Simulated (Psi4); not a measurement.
# UB2PLYP/def2-SVPD (density fitting for correlation) run of GaH2O2 (SMILES [OH][Ga][OH])

Aim: the vertical ionisation energy of GaH2O2 at UB2PLYP/def2-SVPD (density fitting for correlation), from 2 runs. 

The calculation is run with Psi4 1.11.

1 further run of the same task is left out (set aside as unsound or not needed).

## Step 1: The system as given

The species is GaH2O2 (5 atoms), meant as a doublet with charge 0. SMILES: `[OH][Ga][OH]`. The shape is that of a PBE0-D4/def2-TZVP optimisation. This is one conformer, not always the lowest.

Bond lengths: O1–Ga2 1.804 Å, Ga2–O3 1.795 Å, O1–H4 0.960 Å, O3–H5 0.963 Å. Angles: O1–Ga2–O3 114.9°, Ga2–O1–H4 114.9°, Ga2–O3–H5 111.1°.

## Step 2: The energy at UB2PLYP/def2-SVPD (density fitting for correlation)

run.py

```python
import numpy as np
from ase.calculators.psi4 import Psi4
from ase import Atoms

a = Atoms(['O', 'Ga', 'O', 'H', 'H'], positions=[
    [-0.370600, 0.021600, -1.274400],
    [-0.311700, -0.753800, 0.353600],
    [0.618200, 0.154900, 1.591100],
    [-0.867400, -0.464600, -1.936500],
    [0.981500, 0.968200, 1.224700],
])
calc = Psi4(atoms=a, method='b2plyp', basis='def2-SVPD', memory='2200MB', num_threads=1, charge=0, multiplicity=2, label='calc', reference='uks')
calc.psi4.set_options({'puream': True, 'e_convergence': 1e-09, 'd_convergence': 1e-08, 'scf_type': 'pk', 'dft_radial_points': 99, 'dft_spherical_points': 590, 'num_frozen_docc': 11, 'maxiter': 100})
a.calc = calc

print(f'energy: {a.get_potential_energy():.6f} eV')
```

The run is started by

```
$ python run.py
```

calc.dat:

```text
[...]
  Running in c1 symmetry.
[...]
  Nuclear repulsion =  182.431292115847441
[...]
  Multiplicity = 2
[...]
  Nalpha       = 25
  Nbeta        = 24
[...]
    Number of basis functions: 100
[...]
   @UKS iter   1: -2074.01627061362524   -2.76446e+00   2.41577e-02 ADIIS/DIIS
[...]
   @UKS iter  15: -2075.49324145499895   -4.09273e-12   6.05371e-09 DIIS
[...]
   @S^2 Observed:                7.542220267E-01
[...]
    Orbital Energies [Eh]
    ---------------------
    Alpha Occupied:
       1A   -375.167140     2A    -46.858303     3A    -41.446822
       4A    -41.445136     5A    -41.443407     6A    -19.738723
       7A    -19.728387     8A     -5.892954     9A     -4.101560
      10A     -4.097576    11A     -4.093211    12A     -1.121436
      13A     -1.112264    14A     -1.009416    15A     -1.008073
      16A     -1.007618    17A     -0.998707    18A     -0.990503
      19A     -0.586501    20A     -0.554177    21A     -0.461759
      22A     -0.420472    23A     -0.409589    24A     -0.385333
      25A     -0.284735
    Alpha Virtual:
[...]
  @UKS Final Energy: -2075.49324145499895
   => Energetics <=
    Nuclear Repulsion Energy =            182.4312921158474410
    One-Electron Energy =               -3256.1779907368395470
    Two-Electron Energy =                1042.5653341079744223
    DFT Exchange-Correlation Energy =     -44.3118769419815308
    Empirical Dispersion Energy =           0.0000000000000000
    VV10 Nonlocal Energy =                  0.0000000000000000
    Total Energy =                      -2075.4932414549989517
[...]
 Multipole Moments:
 ------------------------------------------------------------------------------------
     Multipole            Electronic (a.u.)      Nuclear  (a.u.)        Total (a.u.)
 ------------------------------------------------------------------------------------
 L = 1.  Multiply by 2.5417464519 to convert [e a0] to [Debye]
 Dipole X            :         -1.7991731            1.3598250           -0.4393481
 Dipole Y            :         -3.6960610            3.2045837           -0.4914773
 Dipole Z            :          1.2109131           -1.6796047           -0.4686916
 Magnitude           :                                                    0.8088563
[...]
```

The script printed:

```text
energy: -56482.519678 eV
```

It took 23 s on 1 thread of Intel Xeon Platinum 8375C at 2.90GHz (Ice Lake), shared host; peak memory 1.1 GiB.

## Step 3: The singlet cation

gah2o2.in

```
memory 2.2 GB

molecule {
  1 1
  O
  Ga 1 1.804189
  O 2 1.794953 1 114.92572
  H 1 0.959988 2 114.93381 3 179.95981
  H 3 0.963168 2 111.13841 1 0.04549
  symmetry c1
}

set basis def2-SVPD
set reference rks
set puream true
set e_convergence 1e-09
set d_convergence 1e-08
set scf_type pk
set dft_radial_points 99
set dft_spherical_points 590
set num_frozen_docc 11

E = energy('b2plyp')
```

The run is started by

```
$ psi4 -n 1 gah2o2.in gah2o2.out
```

gah2o2.out:

```text
[...]
  Running in c1 symmetry.
[...]
  Nuclear repulsion =  182.431293600732971
[...]
  Multiplicity = 1
[...]
  Nalpha       = 24
  Nbeta        = 24
[...]
    Number of basis functions: 100
[...]
   @RKS iter   1: -2073.86488306388947   -2.61307e+00   2.34859e-02 DIIS/ADIIS
[...]
   @RKS iter  12: -2075.15893370049753   -1.77351e-11   9.14134e-09 DIIS
[...]
    Orbital Energies [Eh]
    ---------------------
    Doubly Occupied:
       1A   -375.488238     2A    -47.176679     3A    -41.765937
       4A    -41.765006     5A    -41.761426     6A    -20.006463
       7A    -19.972696     8A     -6.210006     9A     -4.418158
      10A     -4.417413    11A     -4.409535    12A     -1.380197
      13A     -1.365653    14A     -1.327943    15A     -1.326836
      16A     -1.321500    17A     -1.298457    18A     -1.283242
      19A     -0.828628    20A     -0.787584    21A     -0.689057
      22A     -0.655337    23A     -0.641776    24A     -0.620538
[...]
  @RKS Final Energy: -2075.15893370049753
   => Energetics <=
    Nuclear Repulsion Energy =            182.4312936007329711
    One-Electron Energy =               -3242.0743987819760150
    Two-Electron Energy =                1028.6455128234588301
    DFT Exchange-Correlation Energy =     -44.1613413427136976
    Empirical Dispersion Energy =           0.0000000000000000
    VV10 Nonlocal Energy =                  0.0000000000000000
    Total Energy =                      -2075.1589337004975278
[...]
 Multipole Moments:
 ------------------------------------------------------------------------------------
     Multipole            Electronic (a.u.)      Nuclear  (a.u.)        Total (a.u.)
 ------------------------------------------------------------------------------------
 L = 1.  Multiply by 2.5417464519 to convert [e a0] to [Debye]
 Dipole X            :         -0.0001569            0.0001009           -0.0000560
 Dipole Y            :          4.1478117           -2.6126430            1.5351687
 Dipole Z            :          2.8995227           -2.8484463            0.0510764
 Magnitude           :                                                    1.5360182
[...]
```

Run time: 13 s. Hardware: 1 thread of Intel Xeon Platinum 8375C at 2.90GHz (Ice Lake), shared host; peak memory 1.1 GiB.

## Step 4: Summary of results

Level: UB2PLYP/def2-SVPD (density fitting for correlation), 11 core orbitals frozen.

```
                                                                quantity           value
                                            doublet GaH2O2: total energy  -2075.69433 Eh
doublet GaH2O2: HOMO energy (SCF part's orbitals) (highest over α and β)        -7.75 eV
 doublet GaH2O2: LUMO energy (SCF part's orbitals) (lowest over α and β)        -2.27 eV
                                                    doublet GaH2O2: ⟨S²⟩           0.754
                                            singlet cation: total energy  -2075.36361 Eh
                       singlet cation: HOMO energy (SCF part's orbitals)       -16.89 eV
                       singlet cation: LUMO energy (SCF part's orbitals)       -10.39 eV
                     singlet cation: HOMO–LUMO gap (SCF part's orbitals)         6.49 eV
                      vertical ionisation energy (to the singlet cation)        8.999 eV
```

**Reading.** The vertical ionisation energy comes to 9.00 eV (868 kJ/mol). Only the singlet of the ionised species was computed; a triplet could lie lower.
